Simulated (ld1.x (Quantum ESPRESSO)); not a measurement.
# Pseudopotential generation for Pb: TM, PBE

Aim: build the potential from the settings below, then test how well it stands in for the atom: other configurations, scattering, ghost states and the plane-wave cutoff that it needs.

Program: ld1.x (Quantum ESPRESSO) 7.5. Reference atom: PBE, scalar-relativistic, spherical and spin-unpolarised. All values are calculated.

## (1) Settings

Typed settings, in words:

| Quantity | Value |
| --- | --- |
| element | lead (Pb, Z = 82) |
| type | norm-conserving Troullier–Martins (Kleinman–Bylander form) |
| frozen core | [Xe] 4f14 |
| valence charge | 14 |
| reference configuration | 5d10 6s2 6p2 |
| partial waves | 6p (bound): rc 1.90 bohr; 5d (bound): rc 1.95 bohr; 6s (bound): rc 1.40 bohr |
| local potential | the s channel |
| core correction | not asked for |

An earlier all-electron run gives the scale for the radii.

All-electron outer shells of the reference configuration (PBE, scalar-relativistic, ld1.x):

| shell | level (eV) | outermost node (bohr) | outermost maximum (bohr) |
| --- | --- | --- | --- |
| 4f | -132.89 | – | 0.35 |
| 5p | -85.83 | 0.49 | 0.88 |
| 5d | -21.18 | 0.52 | 1.07 |
| 6s | -12.04 | 1.01 | 1.95 |
| 6p | -3.50 | 1.18 | 2.67 |

## (2) The generation run

Pb.in

```
 &input
   title='Pb', zed=82., rel=1, dft='PBE', iswitch=3,
   config='[Xe] 4f14 5d10 6s2 6p2',
   nld=3, rlderiv=2.15, eminld=-4.0, emaxld=5.0, deld=0.02
 /
 &inputp
   pseudotype=2, tm=.true., lloc=0,
   nlcc=.false.,
   file_pseudopw='Pb.UPF', file_wfcaegen='ae.wfc', file_wfcncgen='nc.wfc', file_beta='beta', file_chi='chi'
 /
3
6P  2  1   2.00   0.00  1.90  1.90  0.0
5D  3  2  10.00   0.00  1.95  1.95  0.0
6S  1  0   2.00   0.00  1.40  1.40  0.0
 &test
   configts(1)='5d10 6s2 6p2'
 /
```

Run with:

```sh
$ ld1.x < Pb.in > Pb.out
```

Output in Pb.out (without the banner and most projector matrices):

```text
     Program LD1 v.7.5
     --------------------------- All-electron run ----------------------------

     Pb
     scalar relativistic calculation

     atomic number is 82.00
     dft =PBE   lsd =0 sic =0 latt =0  beta=0.20 tr2=1.0E-14
     Exchange-correlation= PBE
                           (   1   4   3   4   0   0   0)
     mesh =1281 r(mesh) =  98.81810 a.u. xmin = -7.00 dx = 0.01250
     1 Ry =  13.60569312 eV, c = 137.03599908

     n l     nl                  e(Ry)          e(Ha)          e(eV)
     1 0     1S 1( 2.00)     -6478.0679     -3239.0339    -88138.6038
     2 0     2S 1( 2.00)     -1158.6573      -579.3286    -15764.3356
     2 1     2P 1( 6.00)      -993.6451      -496.8225    -13519.2297
     3 0     3S 1( 2.00)      -278.1385      -139.0693     -3784.2672
     3 1     3P 1( 6.00)      -230.8358      -115.4179     -3140.6813
     4 0     4S 1( 2.00)       -62.9731       -31.4865      -856.7923
     4 1     4P 1( 6.00)       -47.4752       -23.7376      -645.9325
     3 2     3D 1(10.00)      -182.6494       -91.3247     -2485.0723
     5 0     5S 1( 2.00)       -10.5956        -5.2978      -144.1611
     5 1     5P 1( 6.00)        -6.3087        -3.1544       -85.8346
     4 2     4D 1(10.00)       -29.5533       -14.7766      -402.0927
     4 3     4F 1(14.00)        -9.7674        -4.8837      -132.8923
     5 2     5D 1(10.00)        -1.5565        -0.7782       -21.1771
     6 0     6S 1( 2.00)        -0.8849        -0.4425       -12.0398
     6 1     6P 1( 2.00)        -0.2571        -0.1285        -3.4974

     final scf error:  3.7E-15 reached in  31 iterations

     Etot =  -41763.824751 Ry,  -20881.912375 Ha, -568225.783204 eV

     Ekin =   47222.243069 Ry,   23611.121535 Ha,  642491.347777 eV
     Encl = -104292.783425 Ry,  -52146.391713 Ha,-1418975.606225 eV
     Eh   =   16079.498780 Ry,    8039.749390 Ha,  218772.725967 eV
     Exc  =    -772.783175 Ry,    -386.391587 Ha,  -10514.250723 eV

     normalization and overlap integrals

     s(1S/1S) =  1.000000  <r> =   0.0160  <r2> =    0.0004  r(max) =   0.0099
     s(2S/2S) =  1.000000  <r> =   0.0676  <r2> =    0.0054  r(max) =   0.0575
     s(2P/2P) =  1.000000  <r> =   0.0614  <r2> =    0.0046  r(max) =   0.0476
     s(3S/3S) =  1.000000  <r> =   0.1745  <r2> =    0.0348  r(max) =   0.1601
     s(3P/3P) =  1.000000  <r> =   0.1765  <r2> =    0.0361  r(max) =   0.1622
     s(4S/4S) =  1.000000  <r> =   0.3842  <r2> =    0.1665  r(max) =   0.3609
     s(4P/4P) =  1.000000  <r> =   0.4100  <r2> =    0.1909  r(max) =   0.3842
     s(3D/3D) =  1.000000  <r> =   0.1599  <r2> =    0.0299  r(max) =   0.1311
     s(5S/5S) =  1.000000  <r> =   0.8534  <r2> =    0.8160  r(max) =   0.7932
     s(5P/5P) =  1.000000  <r> =   0.9771  <r2> =    1.0769  r(max) =   0.8766
     s(4D/4D) =  1.000000  <r> =   0.4310  <r2> =    0.2143  r(max) =   0.3890
     s(4F/4F) =  1.000000  <r> =   0.4539  <r2> =    0.2467  r(max) =   0.3520
     s(5D/5D) =  1.000000  <r> =   1.3050  <r2> =    1.9863  r(max) =   1.0707
     s(6S/6S) =  1.000000  <r> =   2.3105  <r2> =    6.0709  r(max) =   1.9509
     s(6P/6P) =  1.000000  <r> =   3.3779  <r2> =   13.3649  r(max) =   2.6665

     ------------------------ End of All-electron run ------------------------

     --------------------- Generating NC pseudopotential ---------------------

      Generating local pot.: lloc=0, matching radius rcloc =   1.4000

      Wfc   6P  rcut= 1.903  Using Troullier-Martins method

      Wfc   5D  rcut= 1.951  Using Troullier-Martins method

     ------------------- End of pseudopotential generation -------------------

     [... the all-electron block is printed once more ...]


     Computing logarithmic derivative in   2.14266
     Computing logarithmic derivative in   2.14266
     Computing the partial wave expansion
       no projector for channel:   0
     R is outside the sphere for l=    1 j= 0.00
     R is outside the sphere for l=    2 j= 0.00

     ---------------------- Testing the pseudopotential ----------------------

     Pb
     scalar relativistic calculation

     atomic number is 82.00   valence charge is 14.00
     dft =PBE   lsd =0 sic =0 latt =0  beta=0.20 tr2=1.0E-14
     mesh =1281 r(mesh) =  98.81810 xmin = -7.00 dx = 0.01250

     n l     nl             e AE (Ry)        e PS (Ry)    De AE-PS (Ry)
     3 2     5D   1(10.00)       -1.55649       -1.55649        0.00000
     1 0     6S   1( 2.00)       -0.88491       -0.88489       -0.00002
     2 1     6P   1( 2.00)       -0.25706       -0.25705       -0.00000

     eps = 5.4E-15  iter = 36

     Etot =  -41763.824751 Ry,  -20881.912375 Ha, -568225.783204 eV
     Etotps =  -119.766933 Ry,     -59.883466 Ha,   -1629.512132 eV

     Ekin =      72.391643 Ry,      36.195821 Ha,     984.938473 eV
     Encl =    -147.809355 Ry,     -73.904677 Ha,   -2011.048719 eV
     Ehrt =     106.253859 Ry,      53.126929 Ha,    1445.657394 eV
     Ecxc =     -14.471131 Ry,      -7.235565 Ha,    -196.889767 eV
     Epseu=    -136.131948 Ry,     -68.065974 Ha,   -1852.169514 eV

     ---------------------- End of pseudopotential test ----------------------
```

Wall time 2 s (1 thread of Neoverse-V1, shared host). This counts the later configuration tests of the new file too.

Partial waves on a coarse radial grid (AE all-electron, PS pseudo):

```
r (bohr)    5d AE   5d PS
   0.098   0.3366  0.0035
   0.195  -0.0709  0.0268
   0.292  -0.4645  0.0844
   0.390  -0.4235  0.1837
   0.488  -0.1260  0.3198
   0.585   0.2232  0.4769
   0.682   0.5258  0.6368
   0.780   0.7498  0.7805
   0.878   0.8914  0.8904
   0.975   0.9632  0.9572
   1.072   0.9837  0.9823
   1.170   0.9676  0.9712
   1.268   0.9272  0.9329
   1.365   0.8729  0.8779
   1.463   0.8102  0.8134
   1.560   0.7452  0.7467
   1.658   0.6796  0.6801
   1.755   0.6168  0.6169
   1.852   0.5573  0.5573
   1.950   0.5013  0.5013
   2.047   0.4501  0.4501
   2.145   0.4028  0.4028
   2.242   0.3601  0.3601
   2.340   0.3212  0.3212
   2.438   0.2861  0.2861
   2.535   0.2549  0.2549
```

## (3) Configuration tests

Pb.test.in

```
 &input
   title='Pb', zed=82., rel=1, dft='PBE', iswitch=2,
   config='[Xe] 4f14 5d10 6s2 6p2'
 /
 &test
   file_pseudo='Pb.UPF', nconf=8,
   configts(1)='5d10 6s2 6p2',
   configts(2)='5d10 6s2 6p1',
   configts(3)='5d10 6s2 6p0',
   configts(4)='5d10 6s1 6p0',
   configts(5)='5d9 6s2 6p3',
   configts(6)='5d10 6s2 6p1.5',
   configts(7)='5d9 6s2 6p2',
   configts(8)='5d10 6s0 6p4'
 /
```

Run with:

```sh
$ ld1.x < Pb.test.in > Pb.test.out
```

Pb.test.out, the pseudopotential blocks:

```text
     ---------------------- Testing the pseudopotential ----------------------

     Pb
     scalar relativistic calculation

     atomic number is 82.00   valence charge is 14.00
     dft =PBE   lsd =0 sic =0 latt =0  beta=0.20 tr2=1.0E-14
     mesh =1281 r(mesh) =  98.81810 xmin = -7.00 dx = 0.01250

     n l     nl             e AE (Ry)        e PS (Ry)    De AE-PS (Ry)
     3 2     5D   1(10.00)       -1.55649       -1.55649        0.00000
     1 0     6S   1( 2.00)       -0.88491       -0.88489       -0.00002
     2 1     6P   1( 2.00)       -0.25706       -0.25705       -0.00000

     eps = 5.6E-15  iter = 36

     Etot =  -41763.824751 Ry,  -20881.912375 Ha, -568225.783202 eV
     Etotps =  -119.766933 Ry,     -59.883466 Ha,   -1629.512132 eV

     Ekin =      72.391643 Ry,      36.195821 Ha,     984.938473 eV
     Encl =    -147.809355 Ry,     -73.904677 Ha,   -2011.048719 eV
     Ehrt =     106.253859 Ry,      53.126929 Ha,    1445.657394 eV
     Ecxc =     -14.471131 Ry,      -7.235565 Ha,    -196.889767 eV
     Epseu=    -136.131948 Ry,     -68.065974 Ha,   -1852.169514 eV

     ---------------------- End of pseudopotential test ----------------------

     ---------------------- Testing the pseudopotential ----------------------

     Pb
     [...]
     n l     nl             e AE (Ry)        e PS (Ry)    De AE-PS (Ry)
     3 2     5D   1(10.00)       -2.12059       -2.11248       -0.00811  !
     1 0     6S   1( 2.00)       -1.41319       -1.41319       -0.00000
     2 1     6P   1( 1.00)       -0.72442       -0.72339       -0.00103

     eps = 3.7E-15  iter = 22

     Etot =  -41763.341467 Ry,  -20881.670733 Ha, -568219.207784 eV
     Etotps =  -119.283830 Ry,     -59.641915 Ha,   -1622.939187 eV
     dEtot_ae =       0.483284 Ry
     dEtot_ps =       0.483103 Ry,   Delta E=       0.000182 Ry

     [...]
     ---------------------- End of pseudopotential test ----------------------

     ---------------------- Testing the pseudopotential ----------------------

     Pb
     [...]
     n l     nl             e AE (Ry)        e PS (Ry)    De AE-PS (Ry)
     3 2     5D   1(10.00)       -2.78165       -2.75925       -0.02240  !
     1 0     6S   1( 2.00)       -2.01698       -2.01578       -0.00120
     2 1     6P   1( 0.00)       -1.26226       -1.25844       -0.00382

     eps = 8.0E-15  iter = 25

     Etot =  -41762.353306 Ry,  -20881.176653 Ha, -568205.763176 eV
     Etotps =  -118.297432 Ry,     -59.148716 Ha,   -1609.518553 eV
     dEtot_ae =       1.471445 Ry
     dEtot_ps =       1.469501 Ry,   Delta E=       0.001944 Ry

     [...]
     ---------------------- End of pseudopotential test ----------------------

     ---------------------- Testing the pseudopotential ----------------------

     Pb
     [...]
     n l     nl             e AE (Ry)        e PS (Ry)    De AE-PS (Ry)
     3 2     5D   1(10.00)       -3.63340       -3.61763       -0.01577  !
     1 0     6S   1( 1.00)       -2.75538       -2.74795       -0.00743  !
     2 1     6P   1( 0.00)       -1.91770       -1.91268       -0.00503  !

     eps = 5.5E-15  iter = 42

     Etot =  -41759.971226 Ry,  -20879.985613 Ha, -568173.353323 eV
     Etotps =  -115.918112 Ry,     -57.959056 Ha,   -1577.146266 eV
     dEtot_ae =       3.853525 Ry
     dEtot_ps =       3.848820 Ry,   Delta E=       0.004705 Ry

     [...]
     ---------------------- End of pseudopotential test ----------------------

     ---------------------- Testing the pseudopotential ----------------------

     Pb
     [...]
     n l     nl             e AE (Ry)        e PS (Ry)    De AE-PS (Ry)
     3 2     5D   1( 9.00)       -1.87524       -1.82129       -0.05395  !
     1 0     6S   1( 2.00)       -1.03271       -1.03924        0.00652  !
     2 1     6P   1( 3.00)       -0.33386       -0.32790       -0.00596  !

     eps = 5.9E-15  iter = 25

     Etot =  -41762.404379 Ry,  -20881.202189 Ha, -568206.458058 eV
     Etotps =  -118.368336 Ry,     -59.184168 Ha,   -1610.483253 eV
     dEtot_ae =       1.420372 Ry
     dEtot_ps =       1.398597 Ry,   Delta E=       0.021775 Ry

     [...]
     ---------------------- End of pseudopotential test ----------------------

     ---------------------- Testing the pseudopotential ----------------------

     Pb
     [...]
     n l     nl             e AE (Ry)        e PS (Ry)    De AE-PS (Ry)
     3 2     5D   1(10.00)       -1.82380       -1.82051       -0.00329
     1 0     6S   1( 2.00)       -1.13725       -1.13733        0.00008
     2 1     6P   1( 1.50)       -0.47991       -0.47957       -0.00035

     eps = 1.2E-15  iter = 31

     Etot =  -41763.641607 Ry,  -20881.820804 Ha, -568223.291409 eV
     Etotps =  -119.583789 Ry,     -59.791895 Ha,   -1627.020339 eV
     dEtot_ae =       0.183143 Ry
     dEtot_ps =       0.183143 Ry,   Delta E=       0.000000 Ry

     [...]
     ---------------------- End of pseudopotential test ----------------------

     ---------------------- Testing the pseudopotential ----------------------

     Pb
     [...]
     n l     nl             e AE (Ry)        e PS (Ry)    De AE-PS (Ry)
     3 2     5D   1( 9.00)       -2.46197       -2.39407       -0.06790  !
     1 0     6S   1( 2.00)       -1.58464       -1.58654        0.00190
     2 1     6P   1( 2.00)       -0.83129       -0.81981       -0.01148  !

     eps = 2.4E-15  iter = 25

     Etot =  -41761.828340 Ry,  -20880.914170 Ha, -568198.620652 eV
     Etotps =  -117.800717 Ry,     -58.900358 Ha,   -1602.760398 eV
     dEtot_ae =       1.996411 Ry
     dEtot_ps =       1.966216 Ry,   Delta E=       0.030194 Ry

     [...]
     ---------------------- End of pseudopotential test ----------------------

     ---------------------- Testing the pseudopotential ----------------------

     Pb
     [...]
     n l     nl             e AE (Ry)        e PS (Ry)    De AE-PS (Ry)
     3 2     5D   1(10.00)       -1.79689       -1.80484        0.00795  !
     1 0     6S   1( 0.00)       -1.03930       -1.03218       -0.00712  !
     2 1     6P   1( 4.00)       -0.35807       -0.35761       -0.00046

     eps = 4.6E-15  iter = 11

     Etot =  -41762.513921 Ry,  -20881.256960 Ha, -568207.948447 eV
     Etotps =  -118.468695 Ry,     -59.234347 Ha,   -1611.848705 eV
     dEtot_ae =       1.310830 Ry
     dEtot_ps =       1.298238 Ry,   Delta E=       0.012592 Ry

     [...]
     ---------------------- End of pseudopotential test ----------------------
```

Excitation and ionisation energies from 5d10 6s2 6p2, with the error of the potential.

| valence configuration | charge | ΔE all-electron (eV) | error AE − PS (meV) |
| --- | --- | --- | --- |
| 5d10 6s2 6p1 | +1 | 6.575 | +2.5 |
| 5d10 6s2 6p0 | +2 | 20.020 | +26 |
| 5d10 6s1 6p0 | +3 | 52.430 | +64 |
| 5d9 6s2 6p3 | 0 | 19.325 | +296 |
| 5d10 6s2 6p1.5 | +0.5 | 2.492 | 0.0 |
| 5d9 6s2 6p2 | +1 | 27.163 | +411 |
| 5d10 6s0 6p4 | 0 | 17.835 | +171 |

## (4) Does it scatter like the atom?

Taken from the files of the generation run. The phase is arctan(r·u′/u) with u = r·R, unwrapped, with energies in Ry. A pole is an energy at which the radial function vanishes at the test radius. The pseudo phase is shifted by a multiple of π to meet the all-electron one at the reference energy. Levels narrower than the energy grid can be missing from the poles. The last column is the largest difference on the grid between −1 and +1 Ry.

```tsv
channel	radius (bohr)	reference (Ry)	poles AE	poles PS	window around the reference with phases within 0.05 rad (Ry)	largest difference near zero (rad)
s	2.14	-0.88	2.55	0.02, 3.75	below -0.4	3.023
p	2.14	-0.26	none	4.90	the whole range	0.021
d	2.14	-1.56	-1.04	-1.03	below 1.9	0.016
```

Phases (rad) along the scan:

```
E (Ry)    s AE    s PS    p AE    p PS
 -4.00   1.249   1.238   1.327   1.312
 -3.52   1.208   1.194   1.305   1.293
 -3.04   1.149   1.133   1.278   1.268
 -2.56   1.060   1.040   1.245   1.237
 -2.08   0.906   0.882   1.202   1.196
 -1.60   0.606   0.580   1.143   1.138
 -1.12   0.000  -0.007   1.055   1.052
 -0.64  -0.702  -0.713   0.912   0.911
 -0.16  -1.092  -1.220   0.656   0.656
  0.32  -1.284  -4.110   0.178   0.171
  0.80  -1.392  -4.415  -0.464  -0.485
  1.28  -1.462  -4.519  -0.917  -0.940
  1.76  -1.512  -4.582  -1.158  -1.179
  2.24  -1.550  -4.626  -1.295  -1.313
  2.72  -1.581  -4.660  -1.380  -1.397
  3.20  -1.609  -4.687  -1.440  -1.454
  3.68  -1.634  -4.709  -1.483  -1.497
  4.16  -1.658  -4.729  -1.518  -1.530
  4.64  -1.683  -4.747  -1.546  -1.558
```

## (5) Plane-wave convergence, by spherical Bessel functions

A separate test, outside the generator: the pseudo-atom's Hamiltonian at the reference potential is diagonalised in spherical Bessel functions j_l(qr) that vanish at 20 bohr, with q² up to the cutoff.

All-electron valence levels (Ry): 6p -0.2571, 5d -1.5565, 6s -0.8849. The lowest levels of each channel (Ry) by cutoff; the last column sums, over occupied levels, occupation times the distance from the level at 400 Ry. A positive value at high cutoff is not a bound level.

```
cutoff (Ry)      p #1     p #2     d #1     s #1    f #1  Σ f·Δε (mRy)
          8   -0.4358   0.0117  -0.1013  -0.7474  0.1025       15184.3
         15  -18.0785  -0.2141  -0.5223  -0.7645  0.1025       10668.8
         30  -28.6121  -0.2559  -1.4156  -0.8429  0.1025        1495.5
         45  -34.7641  -0.2567  -1.5523  -0.8694  0.1025          73.9
         70  -36.8403  -0.2569  -1.5563  -0.8704  0.1025          30.8
        100  -37.2681  -0.2570  -1.5565  -0.8799  0.1025          10.2
        110  -37.3830  -0.2570  -1.5565  -0.8821  0.1025           5.5
        160  -37.8638  -0.2570  -1.5565  -0.8839  0.1025           1.9
        180  -37.8878  -0.2570  -1.5565  -0.8845  0.1025           0.6
        230  -37.9766  -0.2570  -1.5565  -0.8847  0.1025           0.3
        400  -38.0008  -0.2570  -1.5565  -0.8849  0.1025           0.0
```

The sum stays within 10 mRy from 110 Ry and within 1 mRy from 180 Ry. The sum leaves out empty levels, which can need more. Ghost test: ghost state, bound below the all-electron valence or empty levels of the same l: p at -517.0 eV.

## (6) What came out

```
                                                quantity                      value
               cutoffs for 10 and 1 mRy, occupied levels          110 Ry and 180 Ry
                                            bound ghosts            p at -517.03 eV
                            largest test error (AE − PS)  +411 meV, for 5d9 6s2 6p2
largest phase difference near zero energy, channels read                  3.023 rad
```

**Reading.** A bound ghost (p) makes it unfit for use: electrons can fall into a state that the atom doesn't have. By total energies transferability is poor: the largest error is 411 meV on 27.2 eV, for 5d9 6s2 6p2. The potential is hard: the looser tolerance needs 110 Ry. The slowest occupied level is 6s: taken alone it needs 160 Ry to come within 1 mRy, against 50 Ry for 5d. Near zero energy the largest phase difference among the channels read is 3.02 rad, in the s channel. A step near π is an extra or missing state, not a misfit of shape. The pseudo curves have a pole with no partner nearby in the atom's: s at 0.02 Ry. At positive energy that is a spurious or a displaced resonance.
